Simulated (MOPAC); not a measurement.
# MNDO run of C5H10O2 (pivalic acid), part 2 of 2

MOPAC 23.2.5.

**3. The doublet cation: a structure relaxation at MNDO**

Input file run.mop:

```
GNORM=0.05 CYCLES=300 DISP CHARGE=1 MNDO AUX(PRECISION=6) THREADS=1


C      0.981434 1    -0.247299 1     1.193717 1
C      0.051301 1    -0.115805 1    -0.047859 1
C      0.721790 1    -0.836225 1    -1.257437 1
C     -1.328052 1    -0.781441 1     0.232091 1
C     -0.160506 1     1.387718 1    -0.378114 1
O      0.131428 1     1.964204 1    -1.425678 1
O     -0.731912 1     2.129886 1     0.607315 1
H      1.228304 1    -1.310165 1     1.393394 1
H      1.937825 1     0.292849 1     1.040423 1
H      0.514288 1     0.154773 1     2.114546 1
H      0.095670 1    -0.780067 1    -2.170295 1
H      0.881578 1    -1.911759 1    -1.036330 1
H      1.712376 1    -0.401674 1    -1.499247 1
H     -1.217552 1    -1.875034 1     0.381381 1
H     -1.813596 1    -0.377907 1     1.142705 1
H     -2.028141 1    -0.630795 1    -0.614698 1
H     -0.860662 1     3.048274 1     0.402551 1
```

On the command line:

```console
$ mopac run.mop
```

run.out:

```text
MOPAC v23.2.5
MNDO CALCULATION RESULTS

 *  MNDO       - The MNDO Hamiltonian to be used
 *
 *
 *
 *                 CHARGE ON SYSTEM = +1
 *
 *
 *
 *  THREADS=1  - MULTI-THREADING NOT USED
 *  CYCLES=    - DO A MAXIMUM OF 300 STEPS
 *  GNORM      - EXIT WHEN GRADIENT NORM DROPS BELOW 0.050
 *  AUX        - OUTPUT AUXILIARY INFORMATION
 *  DISP       - PRINT DISPERSION AND HYDROGEN BOND ENERGIES
GNORM=0.05 CYCLES=300 DISP CHARGE=1 MNDO AUX(PRECISION=6) THREADS=1

   ATOM   CHEMICAL          X               Y               Z
  NUMBER   SYMBOL      (ANGSTROMS)     (ANGSTROMS)     (ANGSTROMS)

     1       C          0.98143400  *  -0.24729900  *   1.19371700  *
     2       C          0.05130100  *  -0.11580500  *  -0.04785900  *
     3       C          0.72179000  *  -0.83622500  *  -1.25743700  *
     4       C         -1.32805200  *  -0.78144100  *   0.23209100  *
     5       C         -0.16050600  *   1.38771800  *  -0.37811400  *
     6       O          0.13142800  *   1.96420400  *  -1.42567800  *
     7       O         -0.73191200  *   2.12988600  *   0.60731500  *
     8       H          1.22830400  *  -1.31016500  *   1.39339400  *
     9       H          1.93782500  *   0.29284900  *   1.04042300  *
    10       H          0.51428800  *   0.15477300  *   2.11454600  *
    11       H          0.09567000  *  -0.78006700  *  -2.17029500  *
    12       H          0.88157800  *  -1.91175900  *  -1.03633000  *
    13       H          1.71237600  *  -0.40167400  *  -1.49924700  *
    14       H         -1.21755200  *  -1.87503400  *   0.38138100  *
    15       H         -1.81359600  *  -0.37790700  *   1.14270500  *
    16       H         -2.02814100  *  -0.63079500  *  -0.61469800  *
    17       H         -0.86066200  *   3.04827400  *   0.40255100  *

          CARTESIAN COORDINATES

    NO.       ATOM           X           Y           Z

     1         C          0.9814     -0.2473      1.1937
     2         C          0.0513     -0.1158     -0.0479
     3         C          0.7218     -0.8362     -1.2574
     4         C         -1.3281     -0.7814      0.2321
     5         C         -0.1605      1.3877     -0.3781
     6         O          0.1314      1.9642     -1.4257
     7         O         -0.7319      2.1299      0.6073
     8         H          1.2283     -1.3102      1.3934
     9         H          1.9378      0.2928      1.0404
    10         H          0.5143      0.1548      2.1145
    11         H          0.0957     -0.7801     -2.1703
    12         H          0.8816     -1.9118     -1.0363
    13         H          1.7124     -0.4017     -1.4992
    14         H         -1.2176     -1.8750      0.3814
    15         H         -1.8136     -0.3779      1.1427
    16         H         -2.0281     -0.6308     -0.6147
    17         H         -0.8607      3.0483      0.4026

           Empirical Formula: C5 H10 O2  =    17 atoms

      MOLECULAR POINT GROUP   :   Cs

          UHF CALCULATION, NO. OF ALPHA ELECTRONS =   21
                           NO. OF BETA  ELECTRONS =   20

          Geometry optimization using EF

          DIAGONAL MATRIX USED AS START HESSIAN

 CYCLE:     1 TIME:   0.027 TIME LEFT:  2.00D  GRAD.:   185.311 HEAT:  136.6278
 CYCLE:     2 TIME:   0.008 TIME LEFT:  2.00D  GRAD.:   133.530 HEAT:  134.3827
 CYCLE:     3 TIME:   0.000 TIME LEFT:  2.00D  GRAD.:    79.339 HEAT:  132.3827
 CYCLE:     4 TIME:   0.012 TIME LEFT:  2.00D  GRAD.:    62.930 HEAT:  131.7293
 CYCLE:     5 TIME:   0.004 TIME LEFT:  2.00D  GRAD.:    52.602 HEAT:  131.6509
 CYCLE:     6 TIME:   0.008 TIME LEFT:  2.00D  GRAD.:    18.532 HEAT:  131.0257
 CYCLE:     7 TIME:   0.004 TIME LEFT:  2.00D  GRAD.:    10.228 HEAT:  130.9473
 CYCLE:     8 TIME:   0.004 TIME LEFT:  2.00D  GRAD.:    11.822 HEAT:  130.9403
 CYCLE:     9 TIME:   0.004 TIME LEFT:  2.00D  GRAD.:     6.527 HEAT:  130.9118
 CYCLE:    10 TIME:   0.008 TIME LEFT:  2.00D  GRAD.:     4.219 HEAT:  130.9027
 CYCLE:    11 TIME:   0.004 TIME LEFT:  2.00D  GRAD.:     2.953 HEAT:  130.8984
 CYCLE:    12 TIME:   0.004 TIME LEFT:  2.00D  GRAD.:     3.726 HEAT:  130.8960
 CYCLE:    13 TIME:   0.004 TIME LEFT:  2.00D  GRAD.:     6.325 HEAT:  130.8997
 CYCLE:    14 TIME:   0.000 TIME LEFT:  2.00D  GRAD.:     5.653 HEAT:  130.8972
 CYCLE:    15 TIME:   0.004 TIME LEFT:  2.00D  GRAD.:     5.003 HEAT:  130.8944
 CYCLE:    16 TIME:   0.004 TIME LEFT:  2.00D  GRAD.:     1.593 HEAT:  130.8880
 CYCLE:    17 TIME:   0.004 TIME LEFT:  2.00D  GRAD.:     2.109 HEAT:  130.8879
 CYCLE:    18 TIME:   0.000 TIME LEFT:  2.00D  GRAD.:     1.498 HEAT:  130.8866
 CYCLE:    19 TIME:   0.004 TIME LEFT:  2.00D  GRAD.:     1.453 HEAT:  130.8858
 CYCLE:    20 TIME:   0.004 TIME LEFT:  2.00D  GRAD.:     1.069 HEAT:  130.8851
 CYCLE:    21 TIME:   0.000 TIME LEFT:  2.00D  GRAD.:     1.511 HEAT:  130.8848
 CYCLE:    22 TIME:   0.004 TIME LEFT:  2.00D  GRAD.:     1.001 HEAT:  130.8843
 CYCLE:    23 TIME:   0.004 TIME LEFT:  2.00D  GRAD.:     0.900 HEAT:  130.8842
 CYCLE:    24 TIME:   0.000 TIME LEFT:  2.00D  GRAD.:     0.291 HEAT:  130.8840
 CYCLE:    25 TIME:   0.004 TIME LEFT:  2.00D  GRAD.:     0.355 HEAT:  130.8840
 CYCLE:    26 TIME:   0.004 TIME LEFT:  2.00D  GRAD.:     0.235 HEAT:  130.8839
 CYCLE:    27 TIME:   0.004 TIME LEFT:  2.00D  GRAD.:     0.284 HEAT:  130.8839
 CYCLE:    28 TIME:   0.004 TIME LEFT:  2.00D  GRAD.:     0.120 HEAT:  130.8839
 CYCLE:    29 TIME:   0.000 TIME LEFT:  2.00D  GRAD.:     0.107 HEAT:  130.8839
 CYCLE:    30 TIME:   0.004 TIME LEFT:  2.00D  GRAD.:     0.138 HEAT:  130.8838
 CYCLE:    31 TIME:   0.004 TIME LEFT:  2.00D  GRAD.:     0.126 HEAT:  130.8838
 CYCLE:    32 TIME:   0.000 TIME LEFT:  2.00D  GRAD.:     0.064 HEAT:  130.8838
 CYCLE:    33 TIME:   0.004 TIME LEFT:  2.00D  GRAD.:     0.053 HEAT:  130.8838
 CYCLE:    34 TIME:   0.004 TIME LEFT:  2.00D  GRAD.:     0.060 HEAT:  130.8838
 CYCLE:    35 TIME:   0.004 TIME LEFT:  2.00D  GRAD.:     0.045 HEAT:  130.8838

     GRADIENT =  0.04522 IS LESS THAN CUTOFF =  0.05000

 -------------------------------------------------------------------------------
 GNORM=0.05 CYCLES=300 DISP CHARGE=1 MNDO AUX(PRECISION=6) THREADS=1

     GEOMETRY OPTIMISED USING EIGENVECTOR FOLLOWING (EF).
     SCF FIELD WAS ACHIEVED

                              MNDO CALCULATION

          FINAL HEAT OF FORMATION =        130.88379 KCAL/MOL =     547.61777 KJ/MOL

          TOTAL ENERGY            =     -32663.85040 KCAL/MOL = ELECTRONIC ENERGY + CORE-CORE REPULSION
          ENERGY OF ATOMS         =      32794.73419 KCAL/MOL
                              SUM =        130.88379 KCAL/MOL
          DISPERSION ENERGY       =          0.00000 KCAL/MOL
                              SUM =        130.88379 KCAL/MOL = FINAL HEAT OF FORMATION

          TOTAL ENERGY            =      -1416.43861 EV
          ELECTRONIC ENERGY       =      -5755.85020 EV
          CORE-CORE REPULSION     =       4339.41158 EV
          COSMO AREA              =        144.63 SQUARE ANGSTROMS
          COSMO VOLUME            =        142.35 CUBIC ANGSTROMS

          GRADIENT NORM           =          0.04522          =       0.01097 PER ATOM
          IONIZATION POTENTIAL    =         17.287919 EV
          ALPHA SOMO LUMO (EV)    =        -17.297 -6.757
          BETA  SOMO LUMO (EV)    =        -17.288 -8.716
          NO. OF ALPHA ELECTRONS  =         21
          NO. OF BETA  ELECTRONS  =         20
          MOLECULAR WEIGHT        =        102.1328         POINT GROUP:  Cs

          MOLECULAR DIMENSIONS (Angstroms)

            Atom       Atom       Distance
            H    17    H    12     5.49980
            H     9    H    16     4.40396
            H    10    O     6     3.71823

          SCF CALCULATIONS        =         43

          WALL-CLOCK TIME         =      0.160 SECONDS
          COMPUTATION TIME        =      0.154 SECONDS

   ATOM   CHEMICAL          X               Y               Z
  NUMBER   SYMBOL      (ANGSTROMS)     (ANGSTROMS)     (ANGSTROMS)

     1       C          0.98964851  *  -0.24950018  *   1.20365198  *
     2       C          0.05523388  *  -0.14014260  *  -0.04303159  *
     3       C          0.72768620  *  -0.83064628  *  -1.26977950  *
     4       C         -1.33942894  *  -0.78761514  *   0.23123209  *
     5       C         -0.18336444  *   1.39800790  *  -0.32891506  *
     6       O          0.14046114  *   1.94616640  *  -1.45796381  *
     7       O         -0.72580557  *   2.14958031  *   0.59549980  *
     8       H          1.23372272  *  -1.31376504  *   1.39684043  *
     9       H          1.94245282  *   0.29266749  *   1.04039860  *
    10       H          0.51471712  *   0.15252424  *   2.11989773  *
    11       H          0.09559373  *  -0.76735617  *  -2.17790312  *
    12       H          0.88911680  *  -1.90674278  *  -1.05585394  *
    13       H          1.71748190  *  -0.38889751  *  -1.50116461  *
    14       H         -1.22288736  *  -1.88059376  *   0.37734954  *
    15       H         -1.81822080  *  -0.38094088  *   1.14342313  *
    16       H         -2.02984371  *  -0.63133771  *  -0.62155675  *
    17       H         -0.87646723  *   3.08448428  *   0.43347977  *

                             CARTESIAN COORDINATES

   1    C        0.989648511    -0.249500179     1.203651979
   2    C        0.055233881    -0.140142596    -0.043031592
   3    C        0.727686202    -0.830646282    -1.269779503
   4    C       -1.339428936    -0.787615143     0.231232091
   5    C       -0.183364440     1.398007899    -0.328915063
   6    O        0.140461143     1.946166402    -1.457963812
   7    O       -0.725805574     2.149580315     0.595499797
   8    H        1.233722721    -1.313765043     1.396840425
   9    H        1.942452817     0.292667490     1.040398603
  10    H        0.514717116     0.152524240     2.119897729
  11    H        0.095593727    -0.767356169    -2.177903120
  12    H        0.889116802    -1.906742782    -1.055853935
  13    H        1.717481902    -0.388897509    -1.501164611
  14    H       -1.222887363    -1.880593756     0.377349543
  15    H       -1.818220797    -0.380940880     1.143423133
  16    H       -2.029843713    -0.631337712    -0.621556755
  17    H       -0.876467234     3.084484277     0.433479772

           Empirical Formula: C5 H10 O2  =    17 atoms

      MOLECULAR POINT GROUP   :   Cs

          ALPHA EIGENVALUES
 -53.08789 -47.77945 -43.95790 -34.03744 -33.92721 -31.67963 -27.27304 -26.21534
 -23.46355 -23.25262 -21.24383 -20.88222 -20.20127 -19.66907 -19.64294 -18.22507
 -18.18664 -17.92529 -17.88341 -17.35641 -17.29737  -6.75695  -4.10238  -2.73108
  -2.47042  -1.53536  -1.51350  -0.64962  -0.39970  -0.34105  -0.23484  -0.22531
  -0.18710  -0.05588  -0.02919   1.22114   1.22413   1.24069

           BETA EIGENVALUES
 -52.23187 -45.99825 -43.61101 -34.03407 -33.92310 -31.28385 -26.89904 -25.50159
 -22.94111 -22.22816 -20.87292 -19.77601 -19.63130 -19.58995 -18.20886 -18.18283
 -18.01869 -17.92458 -17.34716 -17.28792  -8.71627  -6.71190  -3.95890  -2.34271
  -2.10582  -1.51570  -1.48690  -0.61047  -0.39637  -0.33969  -0.23511  -0.22091
  -0.18172  -0.02300   0.05429   1.22308   1.22647   1.24311

              NET ATOMIC CHARGES AND DIPOLE CONTRIBUTIONS

  ATOM NO.   TYPE          CHARGE      No. of ELECS.   s-Pop       p-Pop
    1          C           0.022419        3.9776     1.22855     2.74904
    2          C          -0.048933        4.0489     1.25227     2.79667
    3          C           0.009013        3.9910     1.22883     2.76216
    4          C           0.022044        3.9780     1.22860     2.74935
    5          C           0.390416        3.6096     1.30174     2.30784
    6          O           0.096735        5.9033     1.91137     3.99190
    7          O          -0.138115        6.1381     1.78693     4.35119
    8          H           0.058200        0.9418     0.94180
    9          H           0.023313        0.9767     0.97669
   10          H           0.036008        0.9640     0.96399
   11          H           0.029050        0.9709     0.97095
   12          H           0.058712        0.9413     0.94129
   13          H           0.029069        0.9709     0.97093
   14          H           0.058503        0.9415     0.94150
   15          H           0.035820        0.9642     0.96418
   16          H           0.023376        0.9766     0.97662
   17          H           0.294370        0.7056     0.70563
 DIPOLE           X         Y         Z       TOTAL
 POINT-CHG.    -0.504     2.116     0.039     2.175
 HYBRID        -0.126     1.079    -0.304     1.128
 SUM           -0.630     3.195    -0.265     3.267

          ATOMIC ORBITAL ELECTRON POPULATIONS

     Atom    s        px        py        pz
    1  C   1.22855   0.89936   0.98359   0.86609
    2  C   1.25227   1.04534   0.70747   1.04386
    3  C   1.22883   0.92903   0.96122   0.87190
    4  C   1.22860   0.83849   0.95958   0.95128
    5  C   1.30174   0.60965   0.95698   0.74121
    6  O   1.91137   1.62605   1.08603   1.27981
    7  O   1.78693   1.63699   1.26416   1.45003
    8  H   0.94180
    9  H   0.97669
   10  H   0.96399
   11  H   0.97095
   12  H   0.94129
   13  H   0.97093
   14  H   0.94150
   15  H   0.96418
   16  H   0.97662
   17  H   0.70563

                    (SZ)    =    0.500000
                    (S**2)  =    0.756411

          ATOMIC ORBITAL SPIN POPULATIONS

    Atom   Total    s     px     py     pz
         Atomic
    1  C -0.0002 -0.000 -0.000 -0.000  0.000
    2  C  0.0507  0.002  0.002  0.040  0.007
    3  C -0.0032 -0.000 -0.001 -0.001 -0.001
    4  C -0.0003 -0.000 -0.001  0.001  0.000
    5  C -0.0776 -0.005 -0.026 -0.026 -0.020
    6  O  0.9829  0.009  0.131  0.746  0.096
    7  O  0.0388 -0.000 -0.003  0.003  0.039
    8  H  0.0035  0.003
    9  H  0.0002  0.000
   10  H -0.0000 -0.000
   11  H  0.0001  0.000
   12  H  0.0008  0.001
   13  H  0.0002  0.000
   14  H  0.0035  0.003
   15  H -0.0000 -0.000
   16  H  0.0003  0.000
   17  H  0.0005  0.000

 *                    *
 * JOB ENDED NORMALLY *
 *                    *

 TOTAL JOB TIME:             0.16 SECONDS

 == MOPAC DONE ==
```

It took 0.18 s on 1 thread of Intel Xeon 6975P-C (Granite Rapids), shared host.

Steps, from the record of the run:

```
step  energy from the first frame kept (eV)  largest force (eV/Å)
   0                                 0.0000                5.9872
   2                                -0.1841                2.1094
   4                                -0.2158                1.2032
   6                                -0.2463                0.2755
   8                                -0.2479                0.1380
  10                                -0.2485                0.0790
  12                                -0.2484                0.1361
  14                                -0.2486                0.1043
  16                                -0.2489                0.0345
  18                                -0.2490                0.0363
  20                                -0.2490                0.0363
  22                                -0.2491                0.0211
  24                                -0.2491                0.0068
  26                                -0.2491                0.0062
  28                                -0.2491                0.0019
  30                                -0.2491                0.0033
  32                                -0.2491                0.0010
  34                                -0.2491                0.0008
```

After the run. Bond lengths: C1–C2 1.562 Å, C2–C3 1.560 Å, C2–C4 1.562 Å, C2–C5 1.583 Å, C5–O6 1.296 Å, C5–O7 1.309 Å, C1–H8 1.109 Å, C1–H9 1.108 Å, C1–H10 1.108 Å, C3–H11 1.108 Å, C3–H12 1.109 Å, C3–H13 1.108 Å, C4–H14 1.109 Å, C4–H15 1.108 Å, C4–H16 1.108 Å, O7–H17 0.961 Å. Some angles: C1–C2–C3 109.8°, C1–C2–C4 111.4°, C1–C2–C5 107.6°, C3–C2–C4 109.8°, C3–C2–C5 110.7°, C4–C2–C5 107.5°, C2–C5–O6 122.1°, C2–C5–O7 119.5°, O6–C5–O7 118.4°, C2–C1–H8 109.8°.

**4. Outcome**

The summary covers parts 1 to 2.

Level: MNDO.

| quantity | value |
| --- | --- |
| run 1, MNDO: total energy at the end | -52.42741 Eh |
| run 1, MNDO: dipole moment | 1.77 D |
| run 1, MNDO: HOMO energy | -11.39 eV |
| run 1, MNDO: LUMO energy | 0.97 eV |
| run 1, MNDO: HOMO–LUMO gap | 12.35 eV |
| run 1, MNDO: heat of formation | -104.0 kcal/mol |
| doublet cation: total energy at the end | -52.05316 Eh |
| doublet cation: HOMO energy (over α and β) | -17.29 eV |
| doublet cation: LUMO energy (over α and β) | -8.72 eV |
| doublet cation: heat of formation | 130.9 kcal/mol |
| doublet cation: ⟨S²⟩ | 0.756 |
| adiabatic ionisation energy (to the doublet cation, no zero-point term) | 10.184 eV |

**Reading.** The adiabatic ionisation energy (to the doublet cation, no zero-point term) is 10.18 eV (235 kcal/mol). The optimisation (run 1, MNDO) took 66 steps and changed the energy by -0.509 eV. The optimisation (doublet cation) took 34 steps and changed the energy by -0.249 eV.
